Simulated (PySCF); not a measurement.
**triplet CH2I2 at 5 levels**

Wanted: a comparison of 5 runs (UHF/STO-3G, UB2PLYP/def2-SVP, UB3LYP/def2-SVP, UBHLYP/def2-SVP, UM06-2X/def2-SVP) of triplet CH2I2. 

Program for the calculation: PySCF 2.14.0.

3 further runs of the same task are left out: 3 set aside as unsound or not needed.

## (1) The system as given

The species is CH2I2 (5 atoms), meant as a triplet with charge 0. As SMILES of the parent species, `ICI`. The shape is that of a PBE0-D4/def2-TZVP optimisation. That shape belongs to the parent species and isn't relaxed for this state.

Bond lengths: I1–C2 2.122 Å, C2–I3 2.122 Å, C2–H4 1.084 Å, C2–H5 1.084 Å. Angles: I1–C2–I3 115.2°, I1–C2–H4 107.5°, I1–C2–H5 107.5°, I3–C2–H4 107.5°, I3–C2–H5 107.5°, H4–C2–H5 111.7°.

## (2) The energy at UHF/STO-3G (run 1)

job.py

```python
from pyscf import gto, scf

molecule = gto.Mole()
molecule.atom = '''
I     -0.649400    -0.998600     1.624400
C     -0.133200     0.090700    -0.122200
I      1.923900     0.045000    -0.642100
H     -0.403500     1.126400     0.047700
H     -0.688000    -0.337100    -0.949100
'''
molecule.verbose = 3
molecule.spin = 2
molecule.basis = 'sto-3g'
molecule.charge = 0
molecule.max_memory = 1860
molecule.build()

calc0 = scf.UHF(molecule)
calc0.conv_tol = 1e-10
calc0.kernel()
if not calc0.converged:
    calc0 = calc0.newton().run(calc0.mo_coeff, calc0.mo_occ)

etot = calc0.e_tot
print('Final energy', etot)
```

On the command line:

```console
$ OMP_NUM_THREADS=1 python job.py
```

Output:

```text
WARN: HOMO -0.299137559018092 >= LUMO -0.665591738984135

converged SCF energy = -13739.7128063755  <S^2> = 2.0054365  2S+1 = 3.0036222
Final energy -13739.712806375534
```

It took 1.2 s on 1 thread of Arm Neoverse V2, shared host; peak memory 0.12 GiB.

## (3) A single-point energy at UB2PLYP/def2-SVP (core potential) (run 2)

job.py

```python
from pyscf import gto, dft, mp

mol = gto.M(
    atom='''
I       -0.649400      -0.998600       1.624400
C       -0.133200       0.090700      -0.122200
I        1.923900       0.045000      -0.642100
H       -0.403500       1.126400       0.047700
H       -0.688000      -0.337100      -0.949100
''',
    spin=2,
    basis='def2-svp',
    ecp={'I': 'def2-svp'},
    max_memory=1860,
    verbose=4,
)

mf = dft.UKS(mol)
mf.xc = '0.53*HF + 0.47*B88, 0.73*LYP'
mf.grids.level = 5
mf.conv_tol = 1e-10
mf.kernel()
if not mf.converged:
    mf = mf.newton().run(mf.mo_coeff, mf.mo_occ)

pt = mp.MP2(mf, frozen=9).run()
etot = mf.e_tot + 0.27 * pt.e_corr
print('PT2 part  %.8f' % (0.27 * pt.e_corr))
print('E(%s) = %.9f' % ('B2PLYP', etot))
```

On the command line:

```console
$ OMP_NUM_THREADS=1 python job.py
```

Output:

```text
PySCF version 2.14.0

[INPUT] num. atoms = 5
[INPUT] num. electrons = 58
[INPUT] charge = 0
[INPUT] spin (= nelec alpha-beta = 2S) = 2
[INPUT] symmetry False subgroup None
[INPUT] Mole.unit = angstrom
[INPUT] Symbol           X                Y                Z      unit          X                Y                Z       unit  Magmom
[INPUT]  1 I     -0.649400000000  -0.998600000000   1.624400000000 AA   -1.227188145293  -1.887080507991   3.069671116743 Bohr   0.0
[INPUT]  2 C     -0.133200000000   0.090700000000  -0.122200000000 AA   -0.251711519792   0.171398159498  -0.230924532422 Bohr   0.0
[INPUT]  3 I      1.923900000000   0.045000000000  -0.642100000000 AA    3.635644091051   0.085037675605  -1.213393144583 Bohr   0.0
[INPUT]  4 H     -0.403500000000   1.126400000000   0.047700000000 AA   -0.762504491262   2.128587506710   0.090139936142 Bohr   0.0
[INPUT]  5 H     -0.688000000000  -0.337100000000  -0.949100000000 AA   -1.300131573701  -0.637026676591  -1.793539064825 Bohr   0.0

[... 43 lines left out ...]
[... the frontier-level lines of each cycle are left out ...]
[... 14 lines left out ...]
[... 7 lines left out ...]
[... 11 lines left out ...]
[... 11 lines left out ...]
[... 11 lines left out ...]
[... 11 lines left out ...]
[... 11 lines left out ...]
[... 11 lines left out ...]
[... 11 lines left out ...]
[... 5 lines left out ...]

cycle= 20 E= -633.779287984154  delta_E= 5.56e-10  |g|= 6.73e-06  |ddm|= 0.000733


cycle= 21 E= -633.77928798578  delta_E= -1.63e-09  |g|= 5.83e-06  |ddm|= 0.000324


cycle= 22 E= -633.779287985793  delta_E= -1.26e-11  |g|= 2.5e-06  |ddm|= 0.000665


Extra cycle  E= -633.779287985821  delta_E= -2.82e-11  |g|= 2.35e-06  |ddm|= 1.76e-05
converged SCF energy = -633.779287985821  <S^2> = 2.0106206  2S+1 = 3.0070721

******** <class 'pyscf.mp.ump2.UMP2'> ********
nocc = (np.int64(21), np.int64(19)), nmo = (67, 67)
frozen orbitals 9
E(UMP2) = -634.259926791453  E_corr = -0.480638805632286
E(SCS-UMP2) = -634.235843975489  E_corr = -0.456555989668311
E_corr(same-spin) = -0.138704512027422
E_corr(oppo-spin) = -0.341934293604864
PT2 part  -0.12977248
E(B2PLYP) = -633.909060463
```

It took 37 s on 1 thread of Arm Neoverse V2, shared host; peak memory 0.4 GiB.

Runs 3 to 4 aren't shown in full; the table further down has their settings and results.

## (4) A single-point energy at UM06-2X/def2-SVP (core potential) (run 5)

input.py

```python
from pyscf import gto, dft

system = gto.M(
    atom=[
    ('I', (-0.649400, -0.998600, 1.624400)),
    ('C', (-0.133200, 0.090700, -0.122200)),
    ('I', (1.923900, 0.045000, -0.642100)),
    ('H', (-0.403500, 1.126400, 0.047700)),
    ('H', (-0.688000, -0.337100, -0.949100)),
],
    max_memory=1860,
    spin=2,
    ecp={'I': 'def2-svp'},
    verbose=4,
    basis='def2-svp',
)

ks = dft.UKS(system)
ks.xc = 'm06-2x'
ks.conv_tol = 1e-10
ks.grids.level = 5
ks.kernel()
if not ks.converged:
    ks = ks.newton().run(ks.mo_coeff, ks.mo_occ)

e_final = ks.e_tot
print('Final energy', e_final)
```

On the command line:

```console
$ OMP_NUM_THREADS=1 python input.py
```

Output:

```text
PySCF version 2.14.0

[INPUT] num. atoms = 5
[INPUT] num. electrons = 58
[INPUT] charge = 0
[INPUT] spin (= nelec alpha-beta = 2S) = 2
[INPUT] symmetry False subgroup None
[INPUT] Mole.unit = angstrom
[INPUT] Symbol           X                Y                Z      unit          X                Y                Z       unit  Magmom
[INPUT]  1 I     -0.649400000000  -0.998600000000   1.624400000000 AA   -1.227188145293  -1.887080507991   3.069671116743 Bohr   0.0
[INPUT]  2 C     -0.133200000000   0.090700000000  -0.122200000000 AA   -0.251711519792   0.171398159498  -0.230924532422 Bohr   0.0
[INPUT]  3 I      1.923900000000   0.045000000000  -0.642100000000 AA    3.635644091051   0.085037675605  -1.213393144583 Bohr   0.0
[INPUT]  4 H     -0.403500000000   1.126400000000   0.047700000000 AA   -0.762504491262   2.128587506710   0.090139936142 Bohr   0.0
[INPUT]  5 H     -0.688000000000  -0.337100000000  -0.949100000000 AA   -1.300131573701  -0.637026676591  -1.793539064825 Bohr   0.0

[... 48 lines left out ...]
[... the frontier-level lines of each cycle are left out ...]
[... 11 lines left out ...]
[... 11 lines left out ...]
[... 11 lines left out ...]
[... 11 lines left out ...]
[... 11 lines left out ...]
[... 11 lines left out ...]
[... 11 lines left out ...]
[... 11 lines left out ...]
[... 5 lines left out ...]

cycle= 19 E= -634.322622386142  delta_E= 3.9e-09  |g|= 2.01e-05  |ddm|= 0.000304


cycle= 20 E= -634.322622378755  delta_E= 7.39e-09  |g|= 6.29e-06  |ddm|= 0.000547


cycle= 21 E= -634.322622377776  delta_E= 9.78e-10  |g|= 3.16e-06  |ddm|= 0.000225


cycle= 22 E= -634.322622377707  delta_E= 6.87e-11  |g|= 1.02e-06  |ddm|= 6.95e-05


Extra cycle  E= -634.322622377711  delta_E= -3.07e-12  |g|= 1.07e-06  |ddm|= 6.67e-06
converged SCF energy = -634.322622377711  <S^2> = 2.0063891  2S+1 = 3.0042564
Final energy -634.3226223777106
```

Run time: 71 s. Hardware: 1 thread of Arm Neoverse V2, shared host; peak memory 0.45 GiB.

## (5) All runs side by side

```csv
run,level,core potential,frozen core orbitals,energy (Eh),dipole moment (D),HOMO energy (eV),⟨S²⟩,wall time
1,UHF/STO-3G,–,–,-13739.712806,1.47,-2.22,2.005,1.2 s
2,UB2PLYP/def2-SVP (core potential),def2-svp,9,-633.909060,1.23,-4.38,2.011,37 s
3,UB3LYP/def2-SVP (core potential),def2-svp,–,-634.717174,1.05,-3.40,2.004,26 s
4,UBHLYP/def2-SVP (core potential),def2-svp,–,-634.391576,1.20,-4.43,2.009,39 s
5,UM06-2X/def2-SVP (core potential),def2-svp,–,-634.322622,1.00,-4.33,2.006,71 s
```

## (6) What came out

| quantity | value |
| --- | --- |
| run 5: total energy | -634.32262 Eh |
| run 5: dipole moment | 1.00 D |
| run 5: HOMO energy (highest over α and β) | -4.33 eV |
| run 5: ⟨S²⟩ | 2.006 |

In words: The dipole moment (its size) runs from 1.00 D (UM06-2X/def2-SVP) to 1.47 D (UHF/STO-3G). The two ends differ in method and basis and core potential. Totals of different functionals can't be ranked against each other. Some runs of one species differ in core potentials or relativity; totals across that change don't compare. In run 1 the basis is minimal, so the values are rough. In run 1 relativity is left out where basis or elements ask for it. All runs together took 2.9 min, the longest 71 s.
